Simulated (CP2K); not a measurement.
# GFN1-xTB run of B2SiH5OF (SMILES B[SiH](F)BO)

What is the energy change on altering one bond length of B2SiH5OF at GFN1-xTB? 

Program for the calculation: CP2K 2026.2.

2 further runs of the same task are left out: 2 set aside as unsound or not needed.

## (1) The molecule

B2SiH5OF: 10 atoms, total charge 0, spin state singlet. SMILES: `B[SiH](F)BO`. The shape is that of a GFN2-xTB optimisation. This is one conformer, not always the lowest.

Bond lengths: B1–Si2 1.941 Å, Si2–F3 1.663 Å, Si2–B4 1.991 Å, B4–O5 1.327 Å, B1–H6 1.170 Å, B1–H7 1.171 Å, Si2–H8 1.475 Å, B4–H9 1.178 Å, O5–H10 0.961 Å. Some angles: B1–Si2–F3 110.1°, B1–Si2–B4 116.2°, F3–Si2–B4 100.3°, Si2–B4–O5 121.0°, B1–Si2–H8 116.4°, F3–Si2–H8 98.3°, B4–Si2–H8 112.6°, Si2–B1–H6 120.8°, Si2–B1–H7 122.4°, Si2–B4–H9 125.0°.

## (2) The energy at GFN1-xTB

molecule.inp reads:

```
&GLOBAL
 PROJECT molecule
 RUN_TYPE ENERGY
 PRINT_LEVEL MEDIUM
&END GLOBAL

&FORCE_EVAL
 METHOD QUICKSTEP
 &DFT
  CHARGE 0
  MULTIPLICITY 1
  &QS
   METHOD XTB
   EPS_DEFAULT 1.0E-10
   &XTB
    GFN_TYPE 1
    CHECK_ATOMIC_CHARGES F
   &END XTB
  &END QS
  &POISSON
   PERIODIC NONE
   POISSON_SOLVER ANALYTIC
  &END POISSON
  &SCF
   SCF_GUESS ATOMIC
   EPS_SCF 1.0E-06
   MAX_SCF 150
   ADDED_MOS 8
   &DIAGONALIZATION
    ALGORITHM STANDARD
   &END DIAGONALIZATION
   &MIXING
    METHOD BROYDEN_MIXING
    ALPHA 0.2
    NBUFFER 8
   &END MIXING
   &SMEAR ON
    METHOD FERMI_DIRAC
    ELECTRONIC_TEMPERATURE [K] 300
   &END SMEAR
  &END SCF
  &PRINT
   &MOMENTS
    PERIODIC F
    REFERENCE COM
    MAX_MOMENT 1
   &END MOMENTS
   &MO ON
    ENERGIES T
    OCCUPATION_NUMBERS T
    NDIGITS 6
    &EACH
     QS_SCF 0
    &END EACH
    ADD_LAST NUMERIC
   &END MO
   &HIRSHFELD OFF
   &END HIRSHFELD
  &END PRINT
 &END DFT
 &SUBSYS
  &CELL
   ABC [angstrom] 14.4 13.2 14.6
   PERIODIC NONE
  &END CELL
  &COORD
   B      6.069670     6.985255     8.743830
   Si     7.521090     6.440205     7.576630
   F      8.984680     6.829055     8.263620
   B      7.670150     7.415615     5.847440
   O      8.725470     8.173355     5.579220
   H      4.975440     6.617525     8.551580
   H      6.216960     7.761735     9.607250
   H      7.735030     4.988225     7.429040
   H      6.860140     7.403395     4.992750
   H      9.424560     8.211775     6.237540
  &END COORD
 &END SUBSYS
&END FORCE_EVAL
```

The run is started by

```
$ OMP_NUM_THREADS=1 cp2k.psmp molecule.inp > molecule.out
```

Log:

```text
CP2K| version string:                                       CP2K version 2026.2
[...]
 GLOBAL| Method name                                                        CP2K
[...]
 GLOBAL| Run type                                                         ENERGY
[...]
                             - Atoms:                                         10
[...]
                             - Spherical basis functions:                     35
[...]
 Number of electrons:                                                         28
[...]
     1 NoMix/Diag. 0.20E+00    0.0     0.81179147       -17.1292684212 -1.71E+01
[...]
    38 Broy./Diag. 0.20E+00    0.0     0.00000008       -17.2426600311 -3.14E-07
  *** SCF run converged in    38 steps ***
[...]
  Fermi energy:                                                -0.35945753035268
[...]
 TB_DIPOLE| Moment [Debye]         -0.90900126      -0.20123587       0.04404728
 TB_DIPOLE| Derivative [a.u.]       0.00000000       0.00000000       0.00000000
[...]
 ENERGY| Total FORCE_EVAL ( QS ) energy [hartree]            -17.242660031127098
[...]
```

Wall time 0.6 s (1 thread of Arm Neoverse N1, shared host); peak memory 0.15 GiB.

## (3) The distorted shape

qs.inp reads:

```
&GLOBAL
   PROJECT_NAME qs
   RUN_TYPE ENERGY
   PRINT_LEVEL MEDIUM
&END GLOBAL
&FORCE_EVAL
   METHOD Quickstep
   &DFT
      ! Quickstep
      &QS
         METHOD XTB
         EPS_DEFAULT 1.0E-10
         &XTB
            GFN_TYPE 1
            CHECK_ATOMIC_CHARGES F
         &END XTB
      &END QS
      &POISSON
         PERIODIC NONE
         POISSON_SOLVER ANALYTIC
      &END POISSON
      &SCF
         SCF_GUESS ATOMIC
         EPS_SCF 1.0E-06
         MAX_SCF 150
         ADDED_MOS 8
         &DIAGONALIZATION
            ALGORITHM STANDARD
         &END DIAGONALIZATION
         &MIXING
            METHOD BROYDEN_MIXING
            ALPHA 0.2
            NBUFFER 8
         &END MIXING
         &SMEAR ON
            METHOD FERMI_DIRAC
            ELECTRONIC_TEMPERATURE [K] 300
         &END SMEAR
      &END SCF
      &PRINT
         &MOMENTS
            PERIODIC F
            REFERENCE COM
            MAX_MOMENT 1
         &END MOMENTS
         &MO ON
            ENERGIES T
            OCCUPATION_NUMBERS T
            NDIGITS 6
            &EACH
               QS_SCF 0
            &END EACH
            ADD_LAST NUMERIC
         &END MO
         &HIRSHFELD OFF
         &END HIRSHFELD
      &END PRINT
   &END DFT
   ! structure
   &SUBSYS
      &CELL
         ABC 14.4 13.2 14.6
         PERIODIC NONE
      &END CELL
      &COORD
         B      6.069670     6.985255     8.743830
         Si     7.521090     6.440205     7.576630
         F      9.277410     6.906828     8.401023
         B      7.670150     7.415615     5.847440
         O      8.725470     8.173355     5.579220
         H      4.975440     6.617525     8.551580
         H      6.216960     7.761735     9.607250
         H      7.735030     4.988225     7.429040
         H      6.860140     7.403395     4.992750
         H      9.424560     8.211775     6.237540
      &END COORD
   &END SUBSYS
&END FORCE_EVAL
```

The run is started by

```
$ OMP_NUM_THREADS=1 cp2k.psmp -i qs.inp > qs.out 2>&1
```

Log:

```text
CP2K| version string:                                       CP2K version 2026.2
[...]
 GLOBAL| Method name                                                        CP2K
[...]
 GLOBAL| Run type                                                         ENERGY
[...]
                             - Atoms:                                         10
[...]
                             - Spherical basis functions:                     35
[...]
 Number of electrons:                                                         28
[...]
     1 NoMix/Diag. 0.20E+00    0.0     0.91238503       -17.0654819886 -1.71E+01
[...]
    54 Broy./Diag. 0.20E+00    0.0     0.00000030       -17.2091834217 -1.48E-07
  *** SCF run converged in    54 steps ***
[...]
  Fermi energy:                                                -0.36854928175412
[...]
 TB_DIPOLE| Moment [Debye]         -2.34251818      -0.38921089      -0.63565572
 TB_DIPOLE| Derivative [a.u.]       0.00000000       0.00000000       0.00000000
[...]
 ENERGY| Total FORCE_EVAL ( QS ) energy [hartree]            -17.209183421719185
[...]
```

It took 0.67 s on 1 thread of Arm Neoverse N1, shared host; peak memory 0.15 GiB.

## (4) What came out

Level: GFN1-xTB.

| quantity | value |
| --- | --- |
| first shape: total energy | -17.24266 Eh |
| first shape: dipole moment (from atomic charges alone) | 0.93 D |
| first shape: HOMO energy | -10.80 eV |
| first shape: LUMO energy | -8.89 eV |
| first shape: HOMO–LUMO gap | 1.91 eV |
| first shape: dispersion energy | -7.48 kJ/mol |
| distorted shape: total energy | -17.20918 Eh |
| distorted shape: dipole moment (from atomic charges alone) | 2.46 D |
| distorted shape: HOMO energy | -11.05 eV |
| distorted shape: LUMO energy | -9.13 eV |
| distorted shape: HOMO–LUMO gap | 1.92 eV |
| distorted shape: dispersion energy | -7.44 kJ/mol |
| energy change with the Si2–F3 bond stretched from 1.663 to 1.996 Å | 0.911 eV |

What this shows: With the Si2–F3 bond stretched from 1.663 to 1.996 Å the energy rises by 0.91 eV (87.9 kJ/mol). The first shape isn't relaxed at this level, so the change isn't measured from a minimum. The dipole (first shape) comes from point charges on the atoms alone, without atomic dipoles, so it is partial. The dipole (distorted shape) comes from point charges on the atoms alone, without atomic dipoles, so it is partial.
